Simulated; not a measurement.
# C5H6O2: energies up the ladder, part 2 of 2

Wanted for C5H6O2: energies up the ladder.

Gaussian bases. Earlier steps stand in the parts before.

### 8 Single point, B3LYP-D4/def2-TZVPP

Contents of input.yaml:

```yaml
crystal:
  periodic: [false, false, false]
  atoms:
    - { symbol: C, position_ang: [2.41444786, 0.2359839, -0.02085695] }
    - { symbol: O, position_ang: [1.4017258, -0.61664798, -0.52685883] }
    - { symbol: C, position_ang: [0.14448309, -0.31056532, -0.22500388] }
    - { symbol: C, position_ang: [-1.01211942, -0.9321029, -0.5669632] }
    - { symbol: C, position_ang: [-2.04437872, -0.15455888, 0.04286704] }
    - { symbol: C, position_ang: [-1.44162425, 0.86069281, 0.69580485] }
    - { symbol: O, position_ang: [-0.08396962, 0.77272066, 0.53571525] }
    - { symbol: H, position_ang: [2.29623065, 1.25536225, -0.39631493] }
    - { symbol: H, position_ang: [2.40596743, 0.25390391, 1.07168298] }
    - { symbol: H, position_ang: [3.35468437, -0.18070529, -0.37539408] }
    - { symbol: H, position_ang: [-1.10628975, -1.8192608, -1.16934857] }
    - { symbol: H, position_ang: [-3.10635717, -0.33663348, -0.00423917] }
    - { symbol: H, position_ang: [-1.78966027, 1.68776111, 1.28911952] }
basis:
  gaussian: { orbitals: def2-TZVPP }
hamiltonian:
  xc: { name: B3LYP }
  dispersion: d4
```

On the command line:

```sh
> dft run input.yaml --threads 4 --pin off --max-ram 10240MiB --backend cpu --events-out ev --progress --plain --runs-dir out
```

The program printed (excerpt; [...] marks lines left out):

```text
Warning: RAYON_NUM_THREADS=4 ignored (pool sized by the plan → 4); use --threads N
[...]
Functional definition: B3LYP
[...]
1556 factors; their error is unknown
[...]
mean field -9379.39049741 eV, -344.6862432006 hartree, gradient 4.2e-5 eV, S^2 0.000000; 0 other end points of the search recorded, 0 dependent functions left out
reference -9379.39078655 eV, -344.6862538264 hartree; 26, 26 occupied and 275, 275 virtual orbitals, 1556 factors
Total energy: -9379.84585827 eV, -344.7029774036 hartree
```

Run time: 12 s. Hardware: 4 threads of Intel Xeon at 2.50GHz (Skylake/Cascade Lake), shared host; peak memory 0.66 GiB.

### 9 Single point, wB97M-V/def2-TZVPP

input.yaml: that of step 8 with these lines changed.

```diff
@@ -19,3 +19,2 @@
 hamiltonian:
-  xc: { name: B3LYP }
-  dispersion: d4
+  xc: { name: wB97M-V }
```

On the command line:

```sh
> dft run input.yaml --threads 4 --pin off --max-ram 10240MiB --backend cpu --events-out ev --progress --plain --runs-dir out
```

The program printed (excerpt; [...] marks lines left out):

```text
Warning: RAYON_NUM_THREADS=4 ignored (pool sized by the plan → 4); use --threads N
[...]
Functional definition: wB97M-V
[...]
  gx(w, u) = 1 - cx + cx01*u + cx10*w
  gss(w, u) = css00 + css04*u^4 + css10*w + css20*w^2 + css43*w^4*u^3
  gos(w, u) = cos00 + cos10*w + (cos20 + cos21*u)*w^2 + (cos60 + cos61*u)*w^6
[...]
      + integral(e_c_pw_mod_opposite_spin*gos(b97_w_opposite, b97_u_opposite)) + vv10(b, c)
1556 factors; their error is unknown
375 factors; integrals over basis functions are off by at most 9.8e-6 eV
[...]
mean field -9375.94980811 eV, -344.5598002011 hartree, gradient 3.8e-5 eV, S^2 0.000000; 0 other end points of the search recorded, 0 dependent functions left out
reference -9375.94985927 eV, -344.5598020812 hartree; 26, 26 occupied and 275, 275 virtual orbitals, 1556 factors
Total energy: -9375.94985927 eV, -344.5598020812 hartree
```

Run time: 26 s. Hardware: 4 threads of Intel Xeon at 2.50GHz (Skylake/Cascade Lake), shared host; peak memory 0.87 GiB.

### 10 Single point, B2PLYP/def2-TZVPP

input.yaml: that of step 9 with these lines changed.

```diff
@@ -19,2 +19,2 @@
 hamiltonian:
-  xc: { name: wB97M-V }
+  xc: { name: B2PLYP }
```

On the command line:

```sh
> dft run input.yaml --threads 4 --pin off --max-ram 10240MiB --backend cpu --events-out ev --progress --plain --runs-dir out
```

The program printed (excerpt; [...] marks lines left out):

```text
Warning: RAYON_NUM_THREADS=4 ignored (pool sized by the plan → 4); use --threads N
[...]
Functional definition: B2PLYP
[...]
1848 factors; integrals over basis functions are off by at most 1.1e-3 eV
[...]
mean field -9360.64292297 eV, -343.9972825476 hartree, gradient 3.3e-6 eV, S^2 0.000000; 0 other end points of the search recorded, 0 dependent functions left out
7 core orbitals not correlated: weight in the atoms' cores, before any rotation towards them, 1.000 or more for the frozen orbitals, at most 0.000 for the correlated occupied ones
reference -9360.64310350 eV, -343.9972891820 hartree; 19, 19 occupied and 275, 275 virtual orbitals, 1848 factors
second order -41.76755537 eV of doubles, -0.00000000 eV of singles
Total energy: -9371.92034345 eV, -344.4117201061 hartree
```

It took 24 s on 4 threads of Intel Xeon at 2.50GHz (Skylake/Cascade Lake), shared host; peak memory 0.98 GiB.

### 11 Single point, PBE0-D4/def2-TZVPP

input.yaml: that of step 10 with these lines changed.

```diff
@@ -19,2 +19,3 @@
 hamiltonian:
-  xc: { name: B2PLYP }
+  xc: pbe0
+  dispersion: d4
```

On the command line:

```sh
> dft run input.yaml --threads 4 --pin off --max-ram 10240MiB --backend cpu --events-out ev --progress --plain --runs-dir out
```

The program printed (excerpt; [...] marks lines left out):

```text
Warning: RAYON_NUM_THREADS=4 ignored (pool sized by the plan → 4); use --threads N
[...]
[... 1 set-up line as earlier in the session ...]
[...]
1556 factors; their error is unknown
[...]
mean field -9368.63227863 eV, -344.2908859525 hartree, gradient 4.0e-5 eV, S^2 0.000000; 0 other end points of the search recorded, 0 dependent functions left out
reference -9368.63231127 eV, -344.2908871522 hartree; 26, 26 occupied and 275, 275 virtual orbitals, 1556 factors
Total energy: -9368.87180093 eV, -344.2996882348 hartree
```

Run time: 9.9 s. Hardware: 4 threads of Intel Xeon at 2.50GHz (Skylake/Cascade Lake), shared host; peak memory 0.66 GiB.

### 12 Single point, LDA/def2-TZVPP

input.yaml: that of step 11 with these lines changed.

```diff
@@ -19,3 +19,2 @@
 hamiltonian:
-  xc: pbe0
-  dispersion: d4
+  xc: lda
```

On the command line:

```sh
> dft run input.yaml --threads 4 --pin off --max-ram 10240MiB --backend cpu --events-out ev --progress --plain --runs-dir out
```

The program printed (excerpt; [...] marks lines left out):

```text
Warning: RAYON_NUM_THREADS=4 ignored (pool sized by the plan → 4); use --threads N
[...]
Functional definition: SPW92
[...]
1556 factors; their error is unknown
[...]
mean field -9301.81030208 eV, -341.8352236078 hartree, gradient 1.8e-5 eV, S^2 0.000000; 0 other end points of the search recorded, 0 dependent functions left out
reference -9301.81034299 eV, -341.8352251113 hartree; 26, 26 occupied and 275, 275 virtual orbitals, 1556 factors
Total energy: -9301.81034299 eV, -341.8352251113 hartree
```

Wall time 5.2 s (4 threads of Intel Xeon at 2.50GHz (Skylake/Cascade Lake), shared host); peak memory 0.42 GiB.

### 13 Single point, PBE0-D4/def2-SVP

input.yaml: that of step 12 with these lines changed.

```diff
@@ -17,4 +17,5 @@
 basis:
-  gaussian: { orbitals: def2-TZVPP }
+  gaussian: { orbitals: def2-SVP }
 hamiltonian:
-  xc: lda
+  xc: pbe0
+  dispersion: d4
```

On the command line:

```sh
> dft run input.yaml --threads 4 --pin off --max-ram 10240MiB --backend cpu --events-out ev --progress --plain --runs-dir out
```

The program printed (excerpt; [...] marks lines left out):

```text
Warning: RAYON_NUM_THREADS=4 ignored (pool sized by the plan → 4); use --threads N
[...]
[... 1 set-up line as earlier in the session ...]
[...]
1424 factors; their error is unknown
[...]
mean field -9358.16931570 eV, -343.9063791569 hartree, gradient 6.0e-5 eV, S^2 0.000000; 0 other end points of the search recorded, 0 dependent functions left out
reference -9358.16934407 eV, -343.9063801995 hartree; 26, 26 occupied and 102, 102 virtual orbitals, 1424 factors
Total energy: -9358.40883373 eV, -343.9151812821 hartree
```

Run time: 3.7 s. Hardware: 4 threads of Intel Xeon at 2.50GHz (Skylake/Cascade Lake), shared host; peak memory 0.26 GiB.

### 14 Single point, PBE-D4/def2-SVP

input.yaml: that of step 13 with these lines changed.

```diff
@@ -19,3 +19,3 @@
 hamiltonian:
-  xc: pbe0
+  xc: pbe
   dispersion: d4
```

On the command line:

```sh
> dft run input.yaml --threads 4 --pin off --max-ram 10240MiB --backend cpu --events-out ev --progress --plain --runs-dir out
```

The program printed (excerpt; [...] marks lines left out):

```text
Warning: RAYON_NUM_THREADS=4 ignored (pool sized by the plan → 4); use --threads N
[...]
[... 1 set-up line as earlier in the session ...]
[...]
1424 factors; their error is unknown
[...]
mean field -9357.67419451 eV, -343.8881837890 hartree, gradient 6.9e-5 eV, S^2 0.000000; 0 other end points of the search recorded, 0 dependent functions left out
reference -9357.67422988 eV, -343.8881850888 hartree; 26, 26 occupied and 102, 102 virtual orbitals, 1424 factors
Total energy: -9357.96008346 eV, -343.8986900141 hartree
```

It took 2.8 s on 4 threads of Intel Xeon at 2.50GHz (Skylake/Cascade Lake), shared host; peak memory 0.17 GiB.

### 15 The cation of multiplicity 2 at the same geometry, PBE0-D4/def2-TZVPP

input.yaml: that of step 14 with these lines changed.

```diff
@@ -16,6 +16,10 @@
     - { symbol: H, position_ang: [-1.78966027, 1.68776111, 1.28911952] }
+magnetization:
+  spin_polarized: true
+  initial_magnetization: 1
+total_charge: 1
 basis:
-  gaussian: { orbitals: def2-SVP }
+  gaussian: { orbitals: def2-TZVPP }
 hamiltonian:
-  xc: pbe
+  xc: pbe0
   dispersion: d4
```

On the command line:

```sh
> dft run input.yaml --threads 4 --pin off --max-ram 10240MiB --backend cpu --events-out ev --progress --plain --runs-dir out
```

The program printed (excerpt; [...] marks lines left out):

```text
Warning: RAYON_NUM_THREADS=4 ignored (pool sized by the plan → 4); use --threads N
[...]
[... 1 set-up line as earlier in the session ...]
[...]
1556 factors; their error is unknown
[...]
mean field -9360.83806423 eV, -344.0044538566 hartree, gradient 6.9e-5 eV, S^2 0.765510; 0 other end points of the search recorded, 0 dependent functions left out
reference -9360.83809635 eV, -344.0044550370 hartree; 26, 25 occupied and 275, 276 virtual orbitals, 1556 factors
Total energy: -9361.05140553 eV, -344.0122940046 hartree
```

Wall time 23 s (4 threads of Intel Xeon at 2.50GHz (Skylake/Cascade Lake), shared host); peak memory 1.1 GiB.

### 16 The cation of multiplicity 2 at the same geometry, PBE-D4/def2-TZVPP

input.yaml: that of step 15 with these lines changed.

```diff
@@ -23,3 +23,3 @@
 hamiltonian:
-  xc: pbe0
+  xc: pbe
   dispersion: d4
```

On the command line:

```sh
> dft run input.yaml --threads 4 --pin off --max-ram 10240MiB --backend cpu --events-out ev --progress --plain --runs-dir out
```

The program printed (excerpt; [...] marks lines left out):

```text
Warning: RAYON_NUM_THREADS=4 ignored (pool sized by the plan → 4); use --threads N
[...]
[... 1 set-up line as earlier in the session ...]
[...]
1556 factors; their error is unknown
[...]
mean field -9360.49882049 eV, -343.9919868790 hartree, gradient 1.7e-5 eV, S^2 0.755261; 0 other end points of the search recorded, 0 dependent functions left out
reference -9360.49886312 eV, -343.9919884458 hartree; 26, 25 occupied and 275, 276 virtual orbitals, 1556 factors
Total energy: -9360.75363336 eV, -344.0013510792 hartree
```

Run time: 13 s. Hardware: 4 threads of Intel Xeon at 2.50GHz (Skylake/Cascade Lake), shared host; peak memory 0.51 GiB.

### 17 The cation of multiplicity 2 at the same geometry, r2SCAN-D4/def2-TZVPP

input.yaml: that of step 16 with these lines changed.

```diff
@@ -23,3 +23,3 @@
 hamiltonian:
-  xc: pbe
+  xc: r2scan
   dispersion: d4
```

On the command line:

```sh
> dft run input.yaml --threads 4 --pin off --max-ram 10240MiB --backend cpu --events-out ev --progress --plain --runs-dir out
```

The program printed (excerpt; [...] marks lines left out):

```text
Warning: RAYON_NUM_THREADS=4 ignored (pool sized by the plan → 4); use --threads N
[...]
[... 1 set-up line as earlier in the session ...]
[...]
1556 factors; their error is unknown
[...]
mean field -9366.52038716 eV, -344.2132753727 hartree, gradient 2.0e-5 eV, S^2 0.766792; 0 other end points of the search recorded, 0 dependent functions left out
reference -9366.52040181 eV, -344.2132759108 hartree; 26, 25 occupied and 275, 276 virtual orbitals, 1556 factors
Total energy: -9366.58581716 eV, -344.2156798806 hartree
```

Run time: 27 s. Hardware: 4 threads of Intel Xeon at 2.50GHz (Skylake/Cascade Lake), shared host; peak memory 0.58 GiB.

### 18 The cation of multiplicity 2 at the same geometry, B3LYP-D4/def2-TZVPP

input.yaml: that of step 17 with these lines changed.

```diff
@@ -23,3 +23,3 @@
 hamiltonian:
-  xc: r2scan
+  xc: { name: B3LYP }
   dispersion: d4
```

On the command line:

```sh
> dft run input.yaml --threads 4 --pin off --max-ram 10240MiB --backend cpu --events-out ev --progress --plain --runs-dir out
```

The program printed (excerpt; [...] marks lines left out):

```text
Warning: RAYON_NUM_THREADS=4 ignored (pool sized by the plan → 4); use --threads N
[...]
[... 1 set-up line as earlier in the session ...]
[...]
1556 factors; their error is unknown
[...]
mean field -9371.56506010 eV, -344.3986636836 hartree, gradient 5.9e-5 eV, S^2 0.761299; 0 other end points of the search recorded, 0 dependent functions left out
reference -9371.56533685 eV, -344.3986738542 hartree; 26, 25 occupied and 275, 276 virtual orbitals, 1556 factors
Total energy: -9371.97164740 eV, -344.4136054914 hartree
```

It took 23 s on 4 threads of Intel Xeon at 2.50GHz (Skylake/Cascade Lake), shared host; peak memory 1.1 GiB.

### 19 The cation of multiplicity 2 at the same geometry, wB97M-V/def2-TZVPP

input.yaml: that of step 18 with these lines changed.

```diff
@@ -23,3 +23,2 @@
 hamiltonian:
-  xc: { name: B3LYP }
-  dispersion: d4
+  xc: { name: wB97M-V }
```

On the command line:

```sh
> dft run input.yaml --threads 4 --pin off --max-ram 10240MiB --backend cpu --events-out ev --progress --plain --runs-dir out
```

The program printed (excerpt; [...] marks lines left out):

```text
Warning: RAYON_NUM_THREADS=4 ignored (pool sized by the plan → 4); use --threads N
[...]
[... 1 set-up line as earlier in the session ...]
[...]
  gx(w, u) = 1 - cx + cx01*u + cx10*w
  gss(w, u) = css00 + css04*u^4 + css10*w + css20*w^2 + css43*w^4*u^3
  gos(w, u) = cos00 + cos10*w + (cos20 + cos21*u)*w^2 + (cos60 + cos61*u)*w^6
[...]
      + integral(e_c_pw_mod_opposite_spin*gos(b97_w_opposite, b97_u_opposite)) + vv10(b, c)
1556 factors; their error is unknown
375 factors; integrals over basis functions are off by at most 9.8e-6 eV
[...]
mean field -9368.08378748 eV, -344.2707292745 hartree, gradient 3.1e-5 eV, S^2 0.765427; 0 other end points of the search recorded, 0 dependent functions left out
reference -9368.08383747 eV, -344.2707311118 hartree; 26, 25 occupied and 275, 276 virtual orbitals, 1556 factors
Total energy: -9368.08383747 eV, -344.2707311118 hartree
```

Run time: 52 s. Hardware: 4 threads of Intel Xeon at 2.50GHz (Skylake/Cascade Lake), shared host; peak memory 1.6 GiB.

### 20 The cation of multiplicity 2 at the same geometry, B2PLYP/def2-TZVPP

input.yaml: that of step 19 with these lines changed.

```diff
@@ -23,2 +23,2 @@
 hamiltonian:
-  xc: { name: wB97M-V }
+  xc: { name: B2PLYP }
```

On the command line:

```sh
> dft run input.yaml --threads 4 --pin off --max-ram 10240MiB --backend cpu --events-out ev --progress --plain --runs-dir out
```

The program printed (excerpt; [...] marks lines left out):

```text
Warning: RAYON_NUM_THREADS=4 ignored (pool sized by the plan → 4); use --threads N
[...]
[... 1 set-up line as earlier in the session ...]
[...]
1848 factors; integrals over basis functions are off by at most 1.1e-3 eV
[...]
mean field -9353.19853359 eV, -343.7237062839 hartree, gradient 4.1e-6 eV, S^2 0.784420; 0 other end points of the search recorded, 0 dependent functions left out
7 core orbitals not correlated: weight in the atoms' cores, before any rotation towards them, 1.000 or more for the frozen orbitals, at most 0.000 for the correlated occupied ones
reference -9353.19870895 eV, -343.7237127280 hartree; 19, 18 occupied and 275, 276 virtual orbitals, 1848 factors
second order -40.24658601 eV of doubles, -0.00000000 eV of singles
Total energy: -9364.06528717 eV, -344.1230521121 hartree
```

Run time: 44 s. Hardware: 4 threads of Intel Xeon at 2.50GHz (Skylake/Cascade Lake), shared host; peak memory 1.2 GiB.

### 21 Geometries side by side

```csv
level,C1–O2 (Å),O2–C3 (Å),C3–C4 (Å),rotational constants (MHz),dipole (D),highest frequency (cm⁻¹),CPU time
PBE0-D4/def2-TZVP,1.4173,1.3287,1.3568,"7600.6, 2199, 1724.1",1.09,-,5.1 min
PBE0-D4/def2-SVP,1.4095,1.3270,1.3660,"7579.1, 2190.6, 1718",1.19,3319,1.8 min
```

Constants are for the commonest isotopes at the equilibrium geometry; times are CPU times of the relaxations.

### 22 Vertical ionisation energy

```csv
level,vertical ionisation energy (eV),from B2PLYP/def2-TZVPP (eV),CPU time of both
PBE0-D4/def2-TZVPP,7.820,-0.035,1.8 min
PBE-D4/def2-TZVPP,7.749,-0.106,58 s
r2SCAN-D4/def2-TZVPP,7.692,-0.163,1.9 min
B3LYP-D4/def2-TZVPP,7.874,+0.019,1.7 min
wB97M-V/def2-TZVPP,7.866,+0.011,4.1 min
B2PLYP/def2-TZVPP,7.855,+0.000,3.3 min
```

### 23 Outcome

This closing draws on all 2 parts.

| quantity | value |
| --- | --- |
| C1–O2 at PBE0-D4/def2-SVP | 1.409 Å |
| O2–C3 at PBE0-D4/def2-SVP | 1.327 Å |
| C3–C4 at PBE0-D4/def2-SVP | 1.366 Å |
| frequencies at PBE0-D4/def2-SVP | 43 to 3319 cm⁻¹ |
| vertical ionisation energy, B2PLYP/def2-TZVPP | 7.855 eV |

**Reading.** The C1–O2 distance spreads over 0.008 Å, from PBE0-D4/def2-SVP (shortest) to PBE0-D4/def2-TZVP. No mode is imaginary, so the geometry is a minimum. For the vertical ionisation energy, wB97M-V/def2-TZVPP comes nearest to B2PLYP/def2-TZVPP (+0.01 eV) and r2SCAN-D4/def2-TZVPP is farthest (-0.16 eV).
